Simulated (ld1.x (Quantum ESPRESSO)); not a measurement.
# Thulium: generating and testing a PAW potential

Do these settings give a usable potential? It is generated, then checked for transferability, scattering, ghosts and hardness.

Method: ld1.x (Quantum ESPRESSO) 7.5, PBE, scalar-relativistic.

### Step 1. Starting point

Typed settings, in words:

| Quantity | Value |
| --- | --- |
| element | thulium (Tm, Z = 69) |
| type | PAW |
| frozen core | [Kr] 4d10 |
| valence charge | 23 |
| reference configuration | 4f13 5s2 5p6 5d0 6s2 6p0 |
| partial waves | 5s (bound): rcut 1.75, rcutus 2.15 bohr; 6s (bound): rcut 1.75, rcutus 2.15 bohr; 5p (bound): rcut 1.95, rcutus 2.30 bohr; 6p (bound, empty): rcut 1.95, rcutus 2.30 bohr; 5d (bound, empty): rcut 1.90, rcutus 2.15 bohr; 5d channel at 0.95 Ry: rcut 1.90, rcutus 2.15 bohr; 4f (bound): rcut 1.00, rcutus 1.30 bohr; 4f channel at 2.6 Ry: rcut 1.00, rcutus 1.30 bohr |
| local potential | all-electron potential smoothed inside 2.05 bohr (lloc = -1) |
| core correction | a·sin(br)/r model core, default radius (core density twice the valence density) |
| augmentation charge | BESSEL, radius 1.00 bohr |

An earlier all-electron run gives the scale for the radii.

All-electron outer shells of the reference configuration (PBE, scalar-relativistic, ld1.x):

```json
{"shell": "4p", "level (eV)": "-326.31", "outermost node (bohr)": "0.26", "outermost maximum (bohr)": "0.49"}
{"shell": "4d", "level (eV)": "-171.61", "outermost node (bohr)": "0.24", "outermost maximum (bohr)": "0.50"}
{"shell": "5s", "level (eV)": "-53.37", "outermost node (bohr)": "0.59", "outermost maximum (bohr)": "1.10"}
{"shell": "5p", "level (eV)": "-26.90", "outermost node (bohr)": "0.63", "outermost maximum (bohr)": "1.26"}
{"shell": "6s", "level (eV)": "-3.87", "outermost node (bohr)": "1.49", "outermost maximum (bohr)": "3.33"}
{"shell": "4f", "level (eV)": "-3.09", "outermost node (bohr)": "–", "outermost maximum (bohr)": "0.50"}
{"shell": "6p", "level (eV)": "-1.12", "outermost node (bohr)": "1.84", "outermost maximum (bohr)": "4.67"}
{"shell": "5d", "level (eV)": "-0.79", "outermost node (bohr)": "0.72", "outermost maximum (bohr)": "2.12"}
```

### Step 2. The generation run

Tm.in

```
 &input
   title='Tm', zed=69., rel=1, dft='PBE', iswitch=3,
   config='[Xe] 4f13 5d0 6s2 6p0',
   nld=4, rlderiv=2.50, eminld=-6.0, emaxld=5.0, deld=0.02
 /
 &inputp
   pseudotype=3, lpaw=.true., tm=.true., lloc=-1, rcloc=2.05,
   nlcc=.true.,
   which_augfun='BESSEL', rmatch_augfun=1.00,
   file_pseudopw='Tm.UPF', file_wfcaegen='ae.wfc', file_wfcncgen='nc.wfc', file_beta='beta', file_chi='chi', file_wfcusgen='us.wfc'
 /
8
5S  1  0   2.00   0.00  1.75  2.15  0.0
6S  2  0   2.00   0.00  1.75  2.15  0.0
5P  2  1   6.00   0.00  1.95  2.30  0.0
6P  3  1   0.00   0.00  1.95  2.30  0.0
5D  3  2   0.00   0.00  1.90  2.15  0.0
5D  3  2   0.00   0.95  1.90  2.15  0.0
4F  4  3  13.00   0.00  1.00  1.30  0.0
4F  4  3   0.00   2.60  1.00  1.30  0.0
 &test
   configts(1)='4f13 5s2 5p6 5d0 6s2 6p0'
 /
```

Launch:

```
$ ld1.x < Tm.in > Tm.out
```

What the program wrote to Tm.out (without the banner and most projector matrices):

```text
     Program LD1 v.7.5
     --------------------------- All-electron run ----------------------------

     Tm
     scalar relativistic calculation

     atomic number is 69.00
     dft =PBE   lsd =0 sic =0 latt =0  beta=0.20 tr2=1.0E-14
     Exchange-correlation= PBE
                           (   1   4   3   4   0   0   0)
     mesh =1269 r(mesh) = 101.07810 a.u. xmin = -7.00 dx = 0.01250
     1 Ry =  13.60569312 eV, c = 137.03599908

     n l     nl                  e(Ry)          e(Ha)          e(eV)
     1 0     1S 1( 2.00)     -4357.8710     -2178.9355    -59291.8555
     2 0     2S 1( 2.00)      -735.2324      -367.6162    -10003.3462
     2 1     2P 1( 6.00)      -649.0993      -324.5496     -8831.4458
     3 0     3S 1( 2.00)      -165.2394       -82.6197     -2248.1968
     3 1     3P 1( 6.00)      -139.1623       -69.5812     -1893.3997
     4 0     4S 1( 2.00)       -32.5497       -16.2749      -442.8614
     4 1     4P 1( 6.00)       -23.9831       -11.9915      -326.3060
     3 2     3D 1(10.00)      -106.9927       -53.4964     -1455.7104
     5 0     5S 1( 2.00)        -3.9229        -1.9615       -53.3744
     5 1     5P 1( 6.00)        -1.9771        -0.9886       -26.9003
     4 2     4D 1(10.00)       -12.6128        -6.3064      -171.6056
     4 3     4F 1(13.00)        -0.2272        -0.1136        -3.0906
     5 2     5D 1( 0.00)        -0.0579        -0.0290        -0.7884
     6 0     6S 1( 2.00)        -0.2847        -0.1424        -3.8741
     6 1     6P 1( 0.00)        -0.0823        -0.0411        -1.1196

     final scf error:  8.8E-15 reached in  29 iterations

     Etot =  -27134.947358 Ry,  -13567.473679 Ha, -369189.766667 eV

     Ekin =   29498.065845 Ry,   14749.032923 Ha,  401341.631609 eV
     Encl =  -66698.679213 Ry,  -33349.339606 Ha, -907481.761078 eV
     Eh   =   10635.946522 Ry,    5317.973261 Ha,  144709.424448 eV
     Exc  =    -570.280512 Ry,    -285.140256 Ha,   -7759.061647 eV

     normalization and overlap integrals

     s(1S/1S) =  1.000000  <r> =   0.0200  <r2> =    0.0005  r(max) =   0.0126
     s(2S/2S) =  1.000000  <r> =   0.0849  <r2> =    0.0085  r(max) =   0.0718
     s(2P/2P) =  1.000000  <r> =   0.0754  <r2> =    0.0069  r(max) =   0.0588
     s(3S/3S) =  1.000000  <r> =   0.2209  <r2> =    0.0558  r(max) =   0.2026
     s(3P/3P) =  1.000000  <r> =   0.2203  <r2> =    0.0562  r(max) =   0.2001
     s(4S/4S) =  1.000000  <r> =   0.4978  <r2> =    0.2798  r(max) =   0.4623
     s(4P/4P) =  1.000000  <r> =   0.5284  <r2> =    0.3178  r(max) =   0.4860
     s(3D/3D) =  1.000000  <r> =   0.1999  <r2> =    0.0469  r(max) =   0.1638
     s(5S/5S) =  1.000000  <r> =   1.2303  <r2> =    1.7071  r(max) =   1.0952
     s(5P/5P) =  1.000000  <r> =   1.4735  <r2> =    2.4818  r(max) =   1.2566
     s(4D/4D) =  1.000000  <r> =   0.5716  <r2> =    0.3795  r(max) =   0.4983
     s(4F/4F) =  1.000001  <r> =   0.8112  <r2> =    0.9293  r(max) =   0.4983
     s(5D/5D) =  1.000000  <r> =   3.7898  <r2> =   19.1453  r(max) =   2.1242
     s(6S/6S) =  1.000000  <r> =   3.9716  <r2> =   18.0393  r(max) =   3.3314
     s(6P/6P) =  1.000000  <r> =   5.8760  <r2> =   40.1292  r(max) =   4.6688

     ------------------------ End of All-electron run ------------------------

     --------------------- Generating PAW atomic setup --------------------

      Generating local potential from pseudized AE potential:
      Matching radius rcloc =   2.0500

      Local pseudo, rcloc= 2.046 Estimated cut-off energy=     5.99 Ry

      Computing core charge for nlcc:

       r > 0.64 : true rho core
       r < 0.64 : rho core = a sin(br)/r    a=  80.48  b=   3.96

      Integrated core pseudo-charge :  18.84
      Wfc-us  5S rcutus= 2.151  Estimated cut-off energy=    12.13 Ry
      Wfc-us  6S rcutus= 2.151  Estimated cut-off energy=    24.65 Ry
      Wfc-us  5P rcutus= 2.318  Estimated cut-off energy=    15.80 Ry
      Wfc-us  6P rcutus= 2.318  Estimated cut-off energy=    29.07 Ry
      Wfc-us  5D rcutus= 2.151  Estimated cut-off energy=    23.97 Ry
      Wfc-us  5D rcutus= 2.151  Estimated cut-off energy=    26.82 Ry
      Wfc-us  4F rcutus= 1.305  Estimated cut-off energy=    93.47 Ry
      Wfc-us  4F rcutus= 1.305  Estimated cut-off energy=   159.67 Ry

     Required augmentation: BESSEL   radius:    1.000000
     Suggested rho cutoff for augmentation: 153.55 Ry

     Estimated PAW energy = -946.593023 Ryd

     The PAW screened D coefficients
     2.73704     2.30753     0.00000     0.00000     0.00000     0.00000
     0.00000     0.00000
     2.30753     1.12369     0.00000     0.00000     0.00000     0.00000
     0.00000     0.00000
     0.00000     0.00000    -0.24947     0.29034     0.00000     0.00000
     0.00000     0.00000
     0.00000     0.00000     0.29034     0.06476     0.00000     0.00000
     0.00000     0.00000
     0.00000     0.00000     0.00000     0.00000    -0.00357    -0.00356
     0.00000     0.00000
     0.00000     0.00000     0.00000     0.00000    -0.00356     0.00399
     0.00000     0.00000
     0.00000     0.00000     0.00000     0.00000     0.00000     0.00000
    -3.71855    -4.63801
     0.00000     0.00000     0.00000     0.00000     0.00000     0.00000
    -4.63801   -15.79468

     The PAW descreened D coefficients (US)
    -0.78333    -2.60411     0.00000     0.00000     0.00000     0.00000
     0.00000     0.00000
    -2.60411    -1.90172     0.00000     0.00000     0.00000     0.00000
     0.00000     0.00000
     0.00000     0.00000     2.85163    -1.57033     0.00000     0.00000
     0.00000     0.00000
     0.00000     0.00000    -1.57033    -1.13519     0.00000     0.00000
     0.00000     0.00000
     0.00000     0.00000     0.00000     0.00000    -0.13688    -0.07594
     0.00000     0.00000
     0.00000     0.00000     0.00000     0.00000    -0.07594     0.01367
     0.00000     0.00000
     0.00000     0.00000     0.00000     0.00000     0.00000     0.00000
     3.26399    -3.65559
     0.00000     0.00000     0.00000     0.00000     0.00000     0.00000
    -3.65559   -19.28773

     ------------------- End of pseudopotential generation -------------------

     [... the all-electron block is printed once more ...]


     Computing logarithmic derivative in   2.51472
     Computing logarithmic derivative in   2.51472
     Computing the partial wave expansion
     R is outside the sphere for l=    0 j= 0.00
     R is outside the sphere for l=    0 j= 0.00
     R is outside the sphere for l=    1 j= 0.00
     R is outside the sphere for l=    1 j= 0.00
     R is outside the sphere for l=    2 j= 0.00
     R is outside the sphere for l=    2 j= 0.00
     R is outside the sphere for l=    3 j= 0.00
     R is outside the sphere for l=    3 j= 0.00

     ---------------------- Testing the pseudopotential ----------------------

     Tm
     scalar relativistic calculation

     atomic number is 69.00   valence charge is 23.00
     dft = SLA  PW   PBX  PBC   lsd =0 sic =0 latt =0  beta=0.20 tr2=1.0E-14
     mesh =1269 r(mesh) = 101.07810 xmin = -7.00 dx = 0.01250

     n l     nl             e AE (Ry)        e PS (Ry)    De AE-PS (Ry)
     4 3     4F   1(13.00)       -0.22716       -0.22738        0.00022
     1 0     5S   1( 2.00)       -3.92295       -3.92316        0.00022
     2 1     5P   1( 6.00)       -1.97713       -1.97733        0.00019
     3 2     5D   1( 0.00)       -0.05795       -0.05805        0.00010
     2 0     6S   1( 2.00)       -0.28474       -0.28483        0.00008
     3 1     6P   1( 0.00)       -0.08229       -0.08234        0.00006

     eps = 1.8E-15  iter = 14

     Etot =  -27134.947358 Ry,  -13567.473679 Ha, -369189.766667 eV
     Etotps =  -946.593039 Ry,    -473.296520 Ha,  -12879.054405 eV

     Ekin =     801.447170 Ry,     400.723585 Ha,   10904.244247 eV
     Encl =   -1602.048060 Ry,    -801.024030 Ha,  -21796.974270 eV
     Ehrt =     424.288153 Ry,     212.144077 Ha,    5772.734412 eV
     Ecxc =    -570.280303 Ry,    -285.140151 Ha,   -7759.058793 eV
     (Ecc =     -62.472266 Ry,     -31.236133 Ha,    -849.978479 eV)

     ---------------------- End of pseudopotential test ----------------------
```

Run time: 2.4 s. Hardware: 1 thread of Neoverse-V1, shared host. This counts the later configuration tests of the new file too.

Partial waves on a coarse radial grid (AE all-electron, PS pseudo):

```csv
r (bohr),6p AE,6p PS
0.115,0.0393,0.0113
0.230,0.0216,0.0434
0.345,-0.0785,0.0919
0.460,-0.0888,0.1498
0.575,-0.0321,0.2090
0.690,0.0417,0.2615
0.805,0.1045,0.3006
0.920,0.1466,0.3215
1.035,0.1674,0.3222
1.150,0.1701,0.3035
1.265,0.1585,0.2683
1.380,0.1366,0.2213
1.495,0.1075,0.1677
1.610,0.0739,0.1123
1.725,0.0376,0.0591
1.840,0.0003,0.0102
1.955,-0.0370,-0.0336
2.070,-0.0736,-0.0730
2.185,-0.1090,-0.1090
2.300,-0.1429,-0.1429
2.415,-0.1749,-0.1749
2.530,-0.2051,-0.2051
2.645,-0.2333,-0.2333
2.760,-0.2596,-0.2596
2.875,-0.2840,-0.2840
2.990,-0.3065,-0.3065
```

### Step 3. Transferability test

Tm.test.in

```
 &input
   title='Tm', zed=69., rel=1, dft='PBE', iswitch=2,
   config='[Xe] 4f13 5d0 6s2 6p0'
 /
 &test
   file_pseudo='Tm.UPF', nconf=8,
   configts(1)='4f13 5s2 5p6 5d0 6s2 6p0',
   configts(2)='4f13 5s2 5p6 5d0 6s1 6p0',
   configts(3)='4f13 5s2 5p6 5d0 6s0 6p0',
   configts(4)='4f12 5s2 5p6 5d0 6s0 6p0',
   configts(5)='4f13 5s2 5p6 5d0 6s0 6p1',
   configts(6)='4f13 5s2 5p6 5d1 6s1 6p0',
   configts(7)='4f13 5s2 5p6 5d0 6s0 6p2',
   configts(8)='4f13 5s1 5p6 5d0 6s2 6p0'
 /
```

Launch:

```
$ ld1.x < Tm.test.in > Tm.test.out
```

Tm.test.out, the pseudopotential blocks:

```text
     ---------------------- Testing the pseudopotential ----------------------

     Tm
     scalar relativistic calculation

     atomic number is 69.00   valence charge is 23.00
     dft =SLA  PW   PBX  PBC   lsd =0 sic =0 latt =0  beta=0.20 tr2=1.0E-14
     mesh =1269 r(mesh) = 101.07810 xmin = -7.00 dx = 0.01250

     n l     nl             e AE (Ry)        e PS (Ry)    De AE-PS (Ry)
     4 3     4F   1(13.00)       -0.22716       -0.22738        0.00022
     1 0     5S   1( 2.00)       -3.92295       -3.92316        0.00022
     2 1     5P   1( 6.00)       -1.97713       -1.97733        0.00019
     3 2     5D   1( 0.00)       -0.05795       -0.05805        0.00010
     2 0     6S   1( 2.00)       -0.28474       -0.28483        0.00008
     3 1     6P   1( 0.00)       -0.08229       -0.08234        0.00006

     eps = 1.7E-15  iter = 14

     Etot =  -27134.947358 Ry,  -13567.473679 Ha, -369189.766667 eV
     Etotps =  -946.593039 Ry,    -473.296520 Ha,  -12879.054404 eV

     Ekin =     801.447170 Ry,     400.723585 Ha,   10904.244247 eV
     Encl =   -1602.048060 Ry,    -801.024030 Ha,  -21796.974270 eV
     Ehrt =     424.288153 Ry,     212.144077 Ha,    5772.734412 eV
     Ecxc =    -570.280303 Ry,    -285.140151 Ha,   -7759.058793 eV
     (Ecc =     -62.472266 Ry,     -31.236133 Ha,    -849.978479 eV)

     ---------------------- End of pseudopotential test ----------------------

     ---------------------- Testing the pseudopotential ----------------------

     Tm
     [...]
     n l     nl             e AE (Ry)        e PS (Ry)    De AE-PS (Ry)
     4 3     4F   1(13.00)       -0.71642       -0.71917        0.00275
     1 0     5S   1( 2.00)       -4.41771       -4.41829        0.00058
     2 1     5P   1( 6.00)       -2.47088       -2.47162        0.00074
     3 2     5D   1( 0.00)       -0.48238       -0.48264        0.00026
     2 0     6S   1( 1.00)       -0.67366       -0.67345       -0.00021
     3 1     6P   1( 0.00)       -0.40459       -0.40448       -0.00011

     eps = 8.8E-15  iter = 18

     Etot =  -27134.472786 Ry,  -13567.236393 Ha, -369183.309784 eV
     Etotps =  -946.118367 Ry,    -473.059184 Ha,  -12872.596163 eV
     dEtot_ae =       0.474572 Ry
     dEtot_ps =       0.474672 Ry,   Delta E=      -0.000100 Ry

     [...]
     ---------------------- End of pseudopotential test ----------------------

     ---------------------- Testing the pseudopotential ----------------------

     Tm
     [...]
     n l     nl             e AE (Ry)        e PS (Ry)    De AE-PS (Ry)
     4 3     4F   1(13.00)       -1.29020       -1.29370        0.00350
     1 0     5S   1( 2.00)       -4.99841       -4.99942        0.00100
     2 1     5P   1( 6.00)       -3.04736       -3.04838        0.00102
     3 2     5D   1( 0.00)       -0.98717       -0.98788        0.00070
     2 0     6S   1( 0.00)       -1.10751       -1.10728       -0.00023
     3 1     6P   1( 0.00)       -0.76244       -0.76247        0.00003

     eps = 9.7E-15  iter = 17

     Etot =  -27133.583487 Ry,  -13566.791744 Ha, -369171.210254 eV
     Etotps =  -945.228952 Ry,    -472.614476 Ha,  -12860.495051 eV
     dEtot_ae =       1.363871 Ry
     dEtot_ps =       1.364087 Ry,   Delta E=      -0.000216 Ry

     [...]
     ---------------------- End of pseudopotential test ----------------------
```

5 tests gave no usable energy difference (4f12 5s2 5p6 5d0 6s0 6p0; 4f13 5s2 5p6 5d0 6s0 6p1; 4f13 5s2 5p6 5d1 6s1 6p0; 4f13 5s2 5p6 5d0 6s0 6p2; others); the test run stopped with "negative rho".

Energies count from the reference configuration 4f13 5s2 5p6 5d0 6s2 6p0; the error is all-electron less pseudo.

```tsv
valence configuration	charge	ΔE all-electron (eV)	error AE − PS (meV)
4f13 5s2 5p6 5d0 6s1 6p0	+1	6.457	-1.4
4f13 5s2 5p6 5d0 6s0 6p0	+2	18.556	-2.9
```

### Step 4. Scattering by logarithmic derivatives

Taken from the files of the generation run. The phase is arctan(r·u′/u) with u = r·R, unwrapped, with energies in Ry. A pole is an energy at which the radial function vanishes at the test radius. The pseudo phase is shifted by a multiple of π to meet the all-electron one at the reference energy. Levels narrower than the energy grid can be missing from the poles. Left out: p, d, where the overlap operator is not positive , so their phases aren't trusted. The last column is the largest difference on the grid between −1 and +1 Ry.

| channel | radius (bohr) | reference (Ry) | poles AE | poles PS | window around the reference with phases within 0.05 rad (Ry) | largest difference near zero (rad) |
| --- | --- | --- | --- | --- | --- | --- |
| s | 2.52 | -0.28 | -3.81, 4.13 | -3.81, 4.22 | the whole range | 0.002 |
| f | 2.52 | -0.23 | -0.18, 4.91 | -0.18, 4.92 | the whole range | 0.005 |

Phases (rad) along the scan:

```csv
E (Ry),f AE,f PS,s AE,s PS
-6.00,1.420,1.420,1.380,1.380
-5.48,1.414,1.414,1.364,1.364
-4.96,1.407,1.407,1.337,1.337
-4.44,1.400,1.400,1.266,1.266
-3.92,1.391,1.391,-1.357,-1.357
-3.40,1.381,1.381,-1.727,-1.727
-2.88,1.368,1.369,-1.783,-1.783
-2.36,1.353,1.353,-1.825,-1.825
-1.84,1.334,1.334,-1.872,-1.872
-1.32,1.306,1.306,-1.937,-1.937
-0.80,1.258,1.258,-2.042,-2.042
-0.28,0.485,0.480,-2.242,-2.242
0.24,-1.874,-1.874,-2.718,-2.718
0.76,-1.983,-1.983,-3.617,-3.615
1.28,-2.147,-2.147,-4.187,-4.185
1.80,-2.523,-2.523,-4.422,-4.419
2.32,-3.433,-3.433,-4.539,-4.537
2.84,-4.167,-4.167,-4.610,-4.607
3.36,-4.447,-4.447,-4.659,-4.656
3.88,-4.578,-4.577,-4.697,-4.692
4.40,-4.657,-4.656,-4.728,-4.723
4.92,-4.713,-4.712,-4.756,-4.749
```

### Step 5. Plane-wave convergence, by spherical Bessel functions

A separate test, outside the generator: the pseudo-atom's Hamiltonian at the reference potential is diagonalised in spherical Bessel functions j_l(qr) that vanish at 20 bohr, with q² up to the cutoff.

No cutoffs are read. The overlap operator is not positive in p, d (lowest eigenvalue -5.019), so the test is not defined there. The ghost test is not conclusive.

### Step 6. Summary of results

```
                                                quantity                                                      value
                                                 cutoffs                                             not determined
                                            bound ghosts                                             not determined
                            largest test error (AE − PS)  -2.9 meV, for 4f13 5s2 5p6 5d0 6s0 6p0 (5 tests unsolved)
largest phase difference near zero energy, channels read                                                  0.005 rad
         lowest eigenvalue of the overlap (Bessel basis)                                                 -5.019 (d)
```

What this shows: The overlap operator is not positive definite in p, d, so a plane-wave run would break down once the basis is large enough. The worst unpolarised test, 4f13 5s2 5p6 5d0 6s0 6p0, is off by 2.9 meV on 18.6 eV; by total energies transferability rates as very good where solved. The test run broke off, so later configurations gave nothing; the verdict rests on few tests. No cutoffs are read. Ghosts could not be judged. Near zero energy the phases of the channels with partial waves that could be evaluated agree within 0.005 rad.
